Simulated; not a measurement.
# KF: properties of a relaxed candidate, part 4 of 4

The task, for KF: compute bands, density of states and charges, tighten the relaxation, test it by its phonons and locate the band edges and the effective masses.

DFT PBE, scalar-relativistic, plane waves, PAW. Earlier steps stand in the parts before.

**8. Levels beside the edges**

The input, input.yaml:

```yaml
crystal:
  lattice:
    - [2.1045008126, 1.2150341107, 3.4370946662]
    - [-2.1045008126, 1.2150341107, 3.4370946662]
    - [0.0, -2.4300682213, 3.4370946662]
  atoms:
    - { symbol: K, position: [0.2493696479, 0.2493696479, 0.2493696479] }
    - { symbol: F, position: [-0.0006130279, -0.0006130279, -0.0006130279] }
basis:
  ecutwfc: 420
kpoints:
  mp_grid: { grid: [8, 8, 8] }
hamiltonian:
  xc: pbe
scf:
  occupations: { method: gaussian, width: 0.02 }
output:
  forces: false
  stress: false
  eigenvalues: true
  eigenstates:
    kpoints:
      - [0.25, -0.5, -0.25]
      - [0.256698834, -0.506698834, -0.25]
      - [0.243301166, -0.493301166, -0.25]
      - [0.253867574, -0.496132426, -0.257735147]
      - [0.246132426, -0.503867574, -0.242264853]
      - [0.260940612, -0.489059388, -0.239059388]
      - [0.239059388, -0.510940612, -0.260940612]
      - [0.257471579, -0.502002003, -0.255469575]
      - [0.242528421, -0.497997997, -0.244530425]
      - [0.262472972, -0.49700061, -0.242263819]
      - [0.237527028, -0.50299939, -0.257736181]
      - [0.260470969, -0.489529031, -0.247733394]
      - [0.239529031, -0.510470969, -0.252266606]
      - [0.262417084, -0.495318064, -0.248149324]
      - [0.237582916, -0.504681936, -0.251850676]
      - [0.0, 0.0, 0.0]
      - [0.006698834, -0.006698834, 0.0]
      - [-0.006698834, 0.006698834, 0.0]
      - [0.003867574, 0.003867574, -0.007735147]
      - [-0.003867574, -0.003867574, 0.007735147]
      - [0.010940612, 0.010940612, 0.010940612]
      - [-0.010940612, -0.010940612, -0.010940612]
      - [0.007471579, -0.002002003, -0.005469575]
      - [-0.007471579, 0.002002003, 0.005469575]
      - [0.012472972, 0.00299939, 0.007736181]
      - [-0.012472972, -0.00299939, -0.007736181]
      - [0.010470969, 0.010470969, 0.002266606]
      - [-0.010470969, -0.010470969, -0.002266606]
      - [0.012417084, 0.004681936, 0.001850676]
      - [-0.012417084, -0.004681936, -0.001850676]
    e_range: [-6.55637, 6.55637]
checkpoint:
  read: start.run
  write: ck
  compress: false
  write_wavefunctions: false
  write_every: 100000
```

Command:

```bash
$ dft run input.yaml --threads 1 --pin off --max-ram 2048MiB --backend cpu --events-out ev --progress --plain --runs-dir out
```

Output:

```text
Warning: checkpoint.read: basis.xc_grid differs: saved 2, current 1 (points along each axis for each point of the dense box; where the key is left out runs that use forces, runs that use the stress, dielectric runs by a finite field, finite-displacement phonons, runs of phonons.displacement_patterns under a GGA or a meta-GGA, phonons by method: dfpt, dielectric runs by the response, runs on support functions, runs on PAW files under a meta-GGA or a hybrid on one, runs at kind: all_electron or under a hybrid on a GGA, runs under a text's formulas of a gradient, and runs on PAW files that evaluate rPW86 or Becke's exchange or LYP's correlation can take a finer level, which can go by the root key accuracy; a number is taken as typed: the saved number, typed, holds this deck to the state's level, where the deck is accepted there); the SCF iterates at this deck's level from the saved density; a trajectory continued from that state goes on on another energy surface; basis.xc_grid: 2, typed and accepted, keeps it on the saved one
Warning: RAYON_NUM_THREADS=1 ignored (pool sized by the plan → 1); use --threads N
Engine: dft, aarch64-unknown-linux-gnu
Pseudopotentials: kind: paw
Pseudopotential: K, paw, valence charge 9, recommended cutoff 420 eV (normal), K.paw
Pseudopotential: F, paw, valence charge 7, recommended cutoff 420 eV (normal), F.paw
Functional definition: PBE
  parameter kappa = 0.804
  parameter beta = 0.06672455060314922
  exchange = pbe_x(kappa = kappa, mu = beta*pi^2/3)
  correlation = pbe_c(beta = beta)
Crystal: 2 atoms, lattice volume = 52.733 Å³
Basis set: ecut = 420 eV, 965 PW (Γ)
Bands: 12, of which v1, the nominal top of the filled ones, is band 8 counted from 1 (7 counted from 0)
Symmetry: 6 space group operations
Space group: R3m (ITA 160), of the structure as read, at distance tolerance 3.7e-5 Å
k-points: 65 of 512 (time reversal used)
Non-local potential: K, projectors of the file, l = 0: 3, l = 1: 2, l = 2: 2
Non-local potential: F, projectors of the file, l = 0: 2, l = 1: 2, l = 2: 1
PAW form: soft (Blöchl's): semilocal exchange-correlation on the pseudo side does not see the compensation charge
PAW one-centre angular grid: K, 110 points (default); XC on 64 Gauss nodes
PAW one-centre angular grid: F, 110 points (default); XC on 64 Gauss nodes
Initial density: read from a saved state, or passed on in memory by an earlier SCF of this step, an earlier step, the calling program or the single point that the run made first
Initial wavefunctions: pseudopotential atomic-orbital guess
Functional: x = pbe(κ = 0.804, μ = 0.2195149727645171), c = pbe(β = 0.06672455060314922)
iter 1 solved again at ethr=7.73e-7 eV; its pass at ethr=3.10e-3 eV (dr2=1.24e-4 eV) is discarded
SCF iter   1: F=—  HF=-2348.634068 eV  |F-HF|=—  |Δ(HF+E_count)|=         —  Δρ=6.73e-6  dr2=1.57e-8  ethr=7.73e-7  ⟨swp⟩=2.4  Hψ=7015  notcnv=0
eigensolver tolerance schedule: the retry pair's looser diagonalisation over-reported the residual by 7879.28 of it (diagonalisation noise at an unbounded share of the residual, at the tolerance the schedule requests for it); recorded, not acted on — ethr = c·dr2/N_el stays at c = 1.0e-1
preconditioner: auto → none  [insulator: Δε(μ)=5.057 eV  Ē_g=16.678 eV  σ=0.020 eV  W_gap=1.00  n_scr=14 (ndim 8)  ℏωp=19.1 eV  f_vac=0.330  D(μ)=0.00/eV (n_scr^D=0)  ε∞_Penn≈2.3]
SCF iter   2: F=—  HF=-2348.634068 eV  |F-HF|=—  |Δ(HF+E_count)|=   1.97e-7  Δρ=4.79e-6  dr2=5.85e-9  ethr=9.81e-11  ⟨swp⟩=4.7  Hψ=3297  notcnv=0
SCF iter   3: F=-2348.634068 eV  HF=-2348.634068 eV  |F-HF|=2.07e-9  |Δ(HF+E_count)|=  7.14e-11  Δρ=1.74e-6  dr2=5.19e-10  ethr=3.66e-11  ⟨swp⟩=1.0  Hψ=2223  notcnv=0
SCF 1 converged in 3 iterations: F = -2348.634068 eV  dr2 = 5.19e-10
NSCF: frozen V_eff on 30 k-points
SCF converged after 3 iterations
Free energy (F): -2348.634068 eV
Harris-Foulkes:  -2348.634068 eV  (|F-HF|=2.07e-9)
Internal energy: -2348.634068 eV  (E = F + TS)
E sigma→0 (E₀):  -2348.634068 eV
Fermi energy:    1.886972 eV
--- Per-component energies (eV) ---
  E_band       = -159.517226
  E_kinetic    = 461.610904
  E_local      = -1365.766964  (includes V_loc(G=0)·N_el)
  E_nonlocal   = 85.929415
  E_hartree    = 511.001486
  E_xc         = -216.176498
  E_vxc        = -268.680938  (∫ρ·V_xc dr)
  E_paw        = -982.116185  (= ΣΔE_a)
  E_vpaw       = -94.614502  (= ΣTr[D̂ρ^β])
  E_aug_tail   = 0.002047  (compensation charges beyond the density's cutoff)
  E_ewald      = -843.118274
  E_smearing   = -0.000000  (= −TS)
  E_closure    = 0.000000  (closes the sum)
  Σ components = -2348.634068   (vs F -2348.634068, Δ=0.00e0)
--- Band table (eV; the first three rows and the last of 65) ---
  k-point 0: bands = ["-26.9438", "-19.1424", "-10.3588", "-10.3588", "-10.3588", "-0.8208", "-0.8207", "-0.8207", "4.4151", "10.9232", "10.9232", "11.0222"]
  k-point 1: bands = ["-26.9390", "-19.1522", "-10.3729", "-10.3650", "-10.3649", "-0.8501", "-0.8090", "-0.8089", "4.7172", "10.6150", "10.6154", "10.7609"]
  k-point 2: bands = ["-26.9272", "-19.1757", "-10.4081", "-10.3797", "-10.3797", "-0.8925", "-0.7801", "-0.7801", "5.5003", "10.0750", "10.3214", "10.3222"]
  k-point 64: bands = ["-26.9106", "-19.2088", "-10.4601", "-10.4004", "-10.4004", "-0.8981", "-0.7417", "-0.7417", "7.2233", "8.3588", "10.0910", "10.0910"]
```

It took 5.6 s on 1 thread of Arm Neoverse V1, shared host; peak memory 0.31 GiB.

The search puts the valence top at k = (0.250, -0.500, -0.250) and the conduction bottom at (0.000, 0.000, 0.000), 5.06 eV apart.

Effective masses from the curvature, by central differences over 0.02 1/Å, in electron masses along Cartesian directions (n/a: flat, of the wrong sign, or not an extremum):

```
 carrier  band      x     y      z  [110]  [101]  [011]  [111]
    hole     8  12.03  8.43  10.46   7.37  16.61   7.14   9.43
electron     9   0.63  0.63   0.63   0.63   0.63   0.63   0.63
```

**9. Results**

This closing draws on all 4 parts.

| quantity | value |
| --- | --- |
| gap | 5.06 eV, indirect on the path |
| Bader charges | K +0.87, F -0.87 e |
| highest frequency on the q mesh (Γ without the LO field) | 275 cm⁻¹ |
| zero-point energy | 28.2 meV/atom |
| S and C_V at 300 K | 4.47 and 2.85 k_B/atom |
| gap over the zone | 5.06 eV, indirect |
| valence top, conduction bottom (fractional k) | (0.250, -0.500, -0.250), (0.000, 0.000, 0.000) |
| hole masses | 7.14 to 16.61 m0 along the directions sampled |
| electron masses | 0.63 to 0.63 m0 along the directions sampled |

What this shows: It has a gap of 5.06 eV, with the valence top at W and the conduction bottom at Γ on the path. Of the projected weight, the top eV of the valence band is F 2p (98 %), and the lowest eV of the conduction band K 4s (96 %). Bader charges of up to 0.9 e point to largely ionic bonding. ELF agrees: its highest values form a closed shell around F. No mode on the 4×4×4 mesh is imaginary. At 300 K the heat capacity has reached 95 % of the Dulong–Petit value, so most modes are already excited. Electron masses come out at 0.63 and hole masses at 7.14 to 16.61 m0. These cover the sampled directions only.
